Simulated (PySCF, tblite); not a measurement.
# C₆H₁₃AsOSi: geometry, infrared bands and NMR shifts

What infrared bands and NMR shifts should C₆H₁₃AsOSi (`C=C[C@@H](C=O)[Si@@H]([AsH2])CC`) show?

The runs use tblite 0.8.0 and PySCF 2.14.0, with density-fitted response routines of our own; the level of theory stands in each step. All values are computed, except where a source is named. Atoms are numbered from 0 throughout.

## (1) Starting geometry

22 atoms, charge 0, multiplicity 1; geometry from: force field or distance geometry start.

Bonds of the start (Å): C0–C1 1.32, C1–C2 1.47, C2–C3 1.51, C3–O4 1.21, C2–Si5 1.86, Si5–As6 2.31, Si5–C7 1.87, C7–C8 1.50, C0–H9 1.09, C0–H10 1.10, C1–H11 1.10, C2–H12 1.11, C3–H13 1.09, Si5–H14 1.47, As6–H15 1.54, As6–H16 1.54, C7–H17 1.11, C7–H18 1.12, C8–H19 1.12, C8–H20 1.11, C8–H21 1.11.

## (2) Geometry optimisation with GFN2-xTB

What the job is given:

```
{"job": {"kind": "relax", "xc": "GFN2-xTB", "basis": "xTB"}, "charge": 0, "multiplicity": 1}
C     -2.908500     0.488000     0.882700
C     -1.642300     0.247100     0.612600
C     -1.140800    -0.573400    -0.498400
C     -1.883500    -0.131000    -1.733900
O     -2.729200     0.739400    -1.720300
Si     0.656000    -0.284400    -0.877100
As     1.199400     1.956300    -0.954100
C      1.760200    -1.263400     0.269900
C      2.309900    -0.464200     1.414300
H     -3.742200     0.111900     0.289000
H     -3.121100     1.113900     1.759100
H     -0.883700     0.670200     1.294000
H     -1.378000    -1.638200    -0.313600
H     -1.620000    -0.659500    -2.653400
H      0.883700    -0.806000    -2.227400
H      2.683000     2.286900    -0.730800
H      0.190100     2.900300    -0.266100
H      1.248700    -2.193900     0.603300
H      2.642000    -1.584500    -0.346000
H      2.968500    -1.150200     2.003900
H      2.974200     0.361600     1.080000
H      1.523200    -0.107500     2.111300
```

On the command line:

```bash
OMP_NUM_THREADS=1 python probes_run.py task.json out
```

The driver reads the jobs from task.json and runs them one after another.

The program printed:

```text
step      E/eV     max force
  0    -748.68872    2.631
  1    -748.98959    2.502
  2    -749.32021    1.975
  3    -749.64968    1.499
  4    -749.89289    1.076
  5    -749.98120    0.949
  6    -750.05377    0.596
  7    -750.08633    0.427
  8    -750.11578    0.367
  9    -750.12924    0.356
 10    -750.14667    0.353
 11    -750.16175    0.372
 12    -750.17842    0.339
 13    -750.19180    0.320
 14    -750.20357    0.334
 15    -750.21611    0.375
 16    -750.22996    0.341
 17    -750.24060    0.246
 18    -750.24723    0.187
 19    -750.25213    0.181
 20    -750.25745    0.211
 21    -750.26319    0.250
 22    -750.26884    0.191
 23    -750.27449    0.155
 24    -750.28127    0.182
 25    -750.29048    0.286
 26    -750.30175    0.298
 27    -750.31326    0.329
 28    -750.32458    0.261
 29    -750.32283    1.416
 30    -750.34239    0.292
 31    -750.35120    0.196
 32    -750.37889    0.980
 33    -750.39416    0.361
 34    -750.41921    0.368
 35    -750.42341    1.120
 36    -750.43910    0.653
 37    -750.44421    0.170
 38    -750.44664    0.103
 39    -750.44952    0.201
 40    -750.45388    0.194
 41    -750.45599    0.095
 42    -750.45757    0.107
 43    -750.45929    0.171
 44    -750.46079    0.172
 45    -750.46222    0.109
 46    -750.46365    0.081
 47    -750.46521    0.081
 48    -750.46683    0.095
 49    -750.46834    0.116
 50    -750.46972    0.101
 51    -750.47093    0.063
 52    -750.47199    0.065
 53    -750.47303    0.094
 54    -750.47414    0.101
 55    -750.47531    0.097
 56    -750.47658    0.096
 57    -750.47791    0.079
 58    -750.47918    0.093
 59    -750.48026    0.081
 60    -750.48112    0.070
 61    -750.48181    0.058
 62    -750.48245    0.071
 63    -750.48306    0.063
 64    -750.48363    0.072
 65    -750.48420    0.068
 66    -750.48488    0.095
 67    -750.48579    0.119
 68    -750.48691    0.107
 69    -750.48805    0.063
 70    -750.48912    0.076
 71    -750.49032    0.100
 72    -750.49191    0.146
 73    -750.49407    0.157
 74    -750.49666    0.144
 75    -750.49922    0.146
 76    -750.50166    0.125
 77    -750.49872    0.496
 78    -750.50597    0.176
 79    -750.50840    0.169
 80    -750.51589    0.309
 81    -750.52022    0.088
 82    -750.52418    0.160
 83    -750.52780    0.198
 84    -750.53108    0.111
 85    -750.53390    0.102
 86    -750.53663    0.103
 87    -750.53800    0.107
 88    -750.53995    0.132
 89    -750.54221    0.118
 90    -750.54479    0.200
 91    -750.54634    0.106
 92    -750.54888    0.118
 93    -750.55092    0.135
 94    -750.55352    0.133
 95    -750.55802    0.148
 96    -750.56416    0.206
 97    -750.56234    0.408
 98    -750.56575    0.366
 99    -750.57159    0.146
100    -750.57386    0.108
101    -750.57456    0.327
102    -750.57877    0.148
103    -750.58083    0.160
104    -750.58800    0.201
105    -750.59017    0.139
106    -750.59766    0.123
107    -750.60304    0.136
108    -750.60672    0.165
109    -750.60666    0.328
110    -750.61173    0.143
111    -750.61434    0.167
112    -750.61902    0.207
113    -750.62220    0.214
114    -750.62540    0.150
115    -750.62789    0.151
116    -750.62981    0.114
117    -750.63238    0.138
118    -750.63611    0.128
119    -750.63843    0.127
120    -750.64072    0.127
121    -750.64239    0.081
122    -750.64364    0.081
123    -750.64443    0.051
124    -750.64517    0.052
125    -750.64586    0.059
126    -750.64641    0.061
127    -750.64679    0.038
128    -750.64709    0.031
129    -750.64741    0.033
130    -750.64777    0.043
131    -750.64814    0.042
132    -750.64846    0.043
133    -750.64874    0.042
134    -750.64900    0.045
135    -750.64925    0.034
136    -750.64952    0.039
137    -750.64978    0.041
138    -750.65000    0.043
139    -750.65019    0.034
140    -750.65035    0.027
141    -750.65050    0.026
142    -750.65065    0.029
143    -750.65078    0.031
144    -750.65092    0.022
145    -750.65106    0.024
146    -750.65118    0.020
147    -750.65130    0.023
148    -750.65143    0.025
149    -750.65160    0.041
150    -750.65179    0.049
151    -750.65201    0.043
152    -750.65224    0.034
153    -750.65251    0.041
154    -750.65279    0.040
155    -750.65302    0.038
156    -750.65319    0.026
157    -750.65329    0.020
158    -750.65338    0.019
159    -750.65345    0.019
160    -750.65351    0.016
161    -750.65357    0.017
162    -750.65363    0.019
163    -750.65369    0.019
164    -750.65376    0.020
165    -750.65385    0.024
166    -750.65398    0.031
167    -750.65416    0.036
168    -750.65438    0.037
169    -750.65461    0.032
170    -750.65482    0.030
171    -750.65502    0.036
172    -750.65521    0.039
173    -750.65537    0.026
174    -750.65552    0.026
175    -750.65564    0.019
176    -750.65573    0.021
177    -750.65579    0.015
178    -750.65582    0.011
179    -750.65584    0.011
180    -750.65587    0.014
181    -750.65591    0.018
182    -750.65595    0.019
183    -750.65600    0.016
184    -750.65604    0.017
185    -750.65609    0.021
186    -750.65615    0.024
187    -750.65622    0.025
188    -750.65631    0.024
189    -750.65638    0.021
190    -750.65643    0.021
191    -750.65647    0.017
192    -750.65651    0.017
193    -750.65654    0.023
194    -750.65658    0.024
195    -750.65662    0.018
196    -750.65665    0.011
197    -750.65666    0.010
198    -750.65668    0.011
199    -750.65669    0.011
200    -750.65671    0.007
```

The steps of the relaxation: (not every step is listed)

```csv
step,energy from step 0 (eV),largest force (eV/Å)
0,0.0000,2.6312
1,-0.3009,2.5017
2,-0.6315,1.9753
3,-0.9610,1.4987
4,-1.2042,1.0759
5,-1.2925,0.9492
6,-1.3650,0.5959
7,-1.3976,0.4267
8,-1.4271,0.3670
26,-1.6130,0.2980
44,-1.7721,0.1723
62,-1.7937,0.0705
80,-1.8272,0.3086
98,-1.8770,0.3662
116,-1.9411,0.1143
134,-1.9603,0.0452
152,-1.9635,0.0337
170,-1.9661,0.0297
188,-1.9676,0.0242
195,-1.9679,0.0176
196,-1.9679,0.0106
197,-1.9679,0.0101
198,-1.9680,0.0114
199,-1.9680,0.0108
200,-1.9680,0.0075
```

Close pairs (by a distance rule), those that changed most:

```csv
bond,before (Å),after (Å),change (Å)
C2–Si5,1.859,1.969,+0.111
Si5–C7,1.869,1.919,+0.050
As6–H16,1.544,1.494,-0.050
C2–C3,1.508,1.462,-0.046
C7–H18,1.123,1.090,-0.032
C8–H19,1.119,1.089,-0.030
C7–C8,1.500,1.524,+0.023
C7–H17,1.113,1.091,-0.022
```

The end geometry stands in the next job.

## (3) Infrared spectrum with GFN2-xTB

What the job is given:

```
{"job": {"kind": "ir", "xc": "GFN2-xTB", "basis": "xTB"}, "charge": 0, "multiplicity": 1}
C     -1.988435     0.786232     1.073104
C     -1.540969    -0.398632     0.691429
C     -1.222964    -0.820285    -0.700224
C     -1.904887    -0.120113    -1.786958
O     -1.971521     1.082788    -1.917240
Si     0.637758    -0.293506    -1.072812
As     0.604244     2.009946    -1.347021
C      1.722589    -1.067348     0.308383
C      1.891230    -0.149627     1.512789
H     -2.190118     1.576549     0.368051
H     -2.209425     0.994353     2.106676
H     -1.370541    -1.175528     1.427549
H     -1.330745    -1.898669    -0.801201
H     -2.320081    -0.777264    -2.576340
H      0.959521    -1.033385    -2.319701
H      2.082647     2.113721    -1.037805
H      0.314272     2.239115     0.100165
H      1.312760    -2.022657     0.638179
H      2.705029    -1.279093    -0.113782
H      2.519934    -0.614605     2.270350
H      2.361586     0.786540     1.212039
H      0.927705     0.080852     1.963521
```

The program printed:

```text
mode    cm-1     km/mol
  1      44.5      1.03
  2      72.6      0.11
  3      93.4      1.39
  4     116.8      0.60
  5     126.9      7.03
  6     141.6      0.28
  7     164.8     13.09
  8     178.5      8.74
  9     222.3      4.80
 10     226.2     20.20
 11     237.2      2.92
 12     262.5      0.39
 13     318.4     11.83
 14     351.1      6.96
 15     421.5      2.44
 16     529.7     59.46
 17     575.1    130.35
 18     633.7     51.48
 19     652.5     21.22
 20     672.5     13.85
 21     682.5     18.45
 22     717.6     88.57
 23     737.6     27.19
 24     745.6    147.63
 25     866.2     29.10
 26     884.0     12.55
 27     949.7     21.28
 28     973.9     12.84
 29    1007.7     38.57
 30    1013.9      0.77
 31    1018.1     32.83
 32    1022.1     95.65
 33    1070.6     80.51
 34    1077.5     14.36
 35    1135.9     43.39
 36    1237.4      3.49
 37    1277.1      4.83
 38    1303.6      5.16
 39    1333.9     43.49
 40    1381.3     21.90
 41    1404.2      0.07
 42    1413.7      2.07
 43    1477.9      1.17
 44    1500.4      4.31
 45    1505.6      5.40
 46    1685.2     98.98
 47    1704.0    235.27
 48    1846.4    702.46
 49    1967.9    419.56
 50    2078.6    434.72
 51    2747.8    152.01
 52    2973.7     18.33
 53    2987.8     15.42
 54    2988.9     30.06
 55    3000.8     49.29
 56    3018.0     49.83
 57    3026.4     19.70
 58    3033.9     39.05
 59    3092.8      6.47
 60    3121.4     40.93
```

The strongest bands and the atoms that carry them (share of the mass-weighted mode):

```csv
cm⁻¹,km/mol,atoms
575,130.3,"H14 59 %, H16 24 %"
746,147.6,"C2 18 %, C3 14 %"
1685,99.0,"C1 36 %, C0 30 %, C3 16 %, O4 10 %"
1704,235.3,"C3 44 %, O4 26 %, C1 15 %, C0 11 %"
1846,702.5,H15 98 %
1968,419.6,H16 98 %
2079,434.7,H14 97 %
2748,152.0,H13 94 %
```

## (4) Nuclear shieldings: PBE0/pcSseg-1

Same as in step 3 but for these lines:

```diff
@@ -1,2 +1,2 @@
-{"job": {"kind": "ir", "xc": "GFN2-xTB", "basis": "xTB"}, "charge": 0, "multiplicity": 1}
+{"job": {"kind": "nmr", "xc": "PBE0", "basis": "pcSseg-1"}, "charge": 0, "multiplicity": 1}
 C     -1.988435     0.786232     1.073104
```

Method: GIAO PBE0/pcSseg-1 NMR shielding, non-relativistic, gas phase.

The program printed:

```text
coarse grid: 82144 points
cycle   1  E = -2835.8185346975  dE =  2.070e-01  |g| = 1.061e+00  |ddm| = 4.300e+00
cycle   2  E = -2835.3684308936  dE =  4.501e-01  |g| = 1.760e+00  |ddm| = 2.425e+00
cycle   3  E = -2835.9503643972  dE = -5.819e-01  |g| = 4.117e-01  |ddm| = 2.070e+00
cycle   4  E = -2835.9800871339  dE = -2.972e-02  |g| = 9.505e-02  |ddm| = 3.543e-01
cycle   5  E = -2835.9817128615  dE = -1.626e-03  |g| = 3.311e-02  |ddm| = 1.282e-01
cycle   6  E = -2835.9819846821  dE = -2.718e-04  |g| = 1.124e-02  |ddm| = 4.409e-02
cycle   7  E = -2835.9820152706  dE = -3.059e-05  |g| = 3.053e-03  |ddm| = 1.173e-02
cycle   8  E = -2835.9820175542  dE = -2.284e-06  |g| = 7.925e-04  |ddm| = 3.783e-03
final grid: 173296 points
cycle   9  E = -2835.9820384464  dE =  1.256e-07  |g| = 1.353e-03  |ddm| = 3.557e-03
cycle  10  E = -2835.9820373604  dE =  1.086e-06  |g| = 2.679e-03  |ddm| = 3.105e-03
cycle  11  E = -2835.9820388369  dE = -1.477e-06  |g| = 2.563e-04  |ddm| = 2.082e-03
cycle  12  E = -2835.9820388533  dE = -1.642e-08  |g| = 2.934e-05  |ddm| = 3.044e-04
cycle  13  E = -2835.9820388535  dE = -1.810e-10  |g| = 9.015e-06  |ddm| = 3.670e-05
converged SCF energy = -2835.9820388535

GIAO shielding tensors (ppm)
atom      isotropic    diamagn.    paramagn.     s11        s22        s33       span
  0 C       65.320     255.216    -189.896    -45.473     65.544    175.888    221.360
  1 C       51.995     255.802    -203.807    -67.125     64.088    159.022    226.148
  2 C      130.954     259.163    -128.210     91.655    143.449    157.757     66.102
  3 C      -18.771     249.409    -268.180   -113.316    -41.754     98.756    212.072
  4 O     -341.183     403.798    -744.981   -949.096   -421.456    347.004   1296.100
  5 Si     340.478     881.464    -540.986    239.458    348.341    433.635    194.177
  6 As    2056.137    2879.022    -822.885   1926.607   1970.535   2271.269    344.662
  7 C      176.116     254.190     -78.074    171.387    178.332    178.629      7.242
  8 C      174.337     248.218     -73.881    168.361    171.715    182.936     14.575
  9 H       25.715      32.448      -6.733     22.383     25.631     29.131      6.748
 10 H       26.336      29.986      -3.650     22.853     25.819     30.337      7.484
 11 H       25.639      33.358      -7.719     23.662     25.836     27.419      3.758
 12 H       28.006      34.122      -6.116     24.268     27.311     32.438      8.170
 13 H       21.609      27.476      -5.867     18.459     20.340     26.027      7.568
 14 H       26.772      30.216      -3.444     23.933     24.077     32.307      8.374
 15 H       30.543      30.509       0.033     22.523     25.012     44.093     21.570
 16 H       29.692      32.109      -2.417     23.146     25.276     40.653     17.507
 17 H       30.756      33.258      -2.502     26.580     28.592     37.096     10.516
 18 H       30.829      31.036      -0.207     25.884     28.395     38.209     12.324
 19 H       30.478      28.997       1.482     25.054     27.470     38.911     13.857
 20 H       30.594      31.585      -0.991     25.031     31.761     34.991      9.960
 21 H       30.459      32.794      -2.335     25.174     31.084     35.120      9.946
```

It took 2.2 min on 1 thread of Arm Neoverse N1, shared host; peak memory 1.1 GiB.

Shifts follow as δ = σ(reference) − σ, with reference shieldings (ppm) from runs at the same level and on the same kind of geometry: 1H TMS 31.72, 13C TMS 186.9, 29Si TMS 349.2, 17O H2O 336.1, 75As AsH3 1989. The references are single molecules in the gas phase, so shifts against H2O, NH3, PH3, H3PO4 or CFCl3 are not on the usual liquid scales and can be off by tens of ppm. Shifts against hydride references such as AlH4− lie on their own scale. Atoms listed in one row are averaged.

```
        atoms                                          environment  σ (ppm)  δ (ppm)
           C3                             aldehyde carbonyl carbon    -18.8    205.7
           C1                                            alkene CH     52.0    134.9
           C0                                 terminal =CH2 carbon     65.3    121.6
           C2                 sp3 CH bonded to Si, α to a carbonyl    131.0     56.0
           C8                                        methyl carbon    174.3     12.6
           C7                                 sp3 CH2 bonded to Si    176.1     10.8
          H13              hydrogen on an aldehyde carbonyl carbon    21.61    10.11
          H11                             hydrogen on an alkene CH    25.64     6.08
           H9                   hydrogen on a terminal =CH2 carbon    25.72     6.00
          H10                   hydrogen on a terminal =CH2 carbon    26.34     5.38
          H14              hydrogen on a silicon bonded to 2 C, As    26.77     4.94
          H12  hydrogen on an sp3 CH bonded to Si, α to a carbonyl    28.01     3.71
     H15, H16                  hydrogen on an arsenic bonded to Si    30.12     1.60
H19, H20, H21                          hydrogen on a methyl carbon    30.51     1.21
          H17                  hydrogen on an sp3 CH2 bonded to Si    30.76     0.96
          H18                  hydrogen on an sp3 CH2 bonded to Si    30.83     0.89
           O4                                      aldehyde oxygen   -341.2    677.3
          Si5                         silicon bonded to 2 C, As, H    340.5      8.7
          As6                            arsenic bonded to Si, 2 H     2056      -67
```

Charges from the same density, by scheme (e):

```csv
atoms,Mulliken,IAO,Hirshfeld,ESP fit
C0,-0.14,-0.33,-0.11,-0.60
C1,-0.21,-0.14,-0.04,0.02
C2,-0.53,-0.41,-0.11,-0.40
C3,0.30,0.26,0.12,0.53
O4,-0.38,-0.41,-0.20,-0.48
Si5,0.73,0.69,0.30,0.50
As6,-0.27,0.02,0.05,-0.18
C7,-0.57,-0.52,-0.15,-0.22
C8,-0.28,-0.41,-0.12,-0.04
```

Mayer bond orders: C0–C1 1.97, C1–C2 1.04, C2–C3 1.01, C3–O4 1.89, C2–Si5 0.76, Si5–As6 0.99, Si5–C7 0.90, C7–C8 1.05.

## (5) What came out

```
                                                              quantity                                                            value
                             strongest single infrared mode (GFN2-xTB)                                            1846 cm⁻¹, 702 km/mol
                                          zero-point energy (GFN2-xTB)                                                   104.4 kcal/mol
                                13C shifts against TMS (PBE0/pcSseg-1)                        205.7, 134.9, 121.6, 56.0, 12.6, 10.8 ppm
1H shifts against TMS (PBE0/pcSseg-1, means over atoms taken as alike)  10.11, 6.08, 6.00, 5.38, 4.94, 3.71, 1.60, 1.21, 0.96, 0.89 ppm
                                17O shifts against H2O (PBE0/pcSseg-1)                                                        677.3 ppm
                               29Si shifts against TMS (PBE0/pcSseg-1)                                                          8.7 ppm
                              75As shifts against AsH3 (PBE0/pcSseg-1)                                                          -67 ppm
```

What this shows: The optimisation took 200 steps and gained 1.968 eV; among the close pairs (by a distance rule), C2–Si5 changed most, from 1.859 to 1.969 Å. No mode is imaginary among the 60: a minimum at this level. The strongest single mode, at 1846 cm⁻¹, moves mainly H15. GFN2-xTB is a fitted tight-binding method: band positions and strengths are rough. Its intensities can rank the bands wrongly. C3 (aldehyde carbonyl carbon) lies farthest downfield among carbon, at 205.7 ppm; low-lying n→π* states of the double bond to the heteroatom give a large paramagnetic term (-268 ppm). The most deshielded hydrogen is H13 (hydrogen on an aldehyde carbonyl carbon), at 10.11 ppm: the C=O anisotropy and electron withdrawal place aldehyde protons far downfield. At PBE0/pcSseg-1: Shielding is most anisotropic at O4 (span 1296 ppm, paramagnetic term -745 ppm). Spin-orbit coupling is left out, which matters for shieldings and couplings at and beside the heavy atoms.
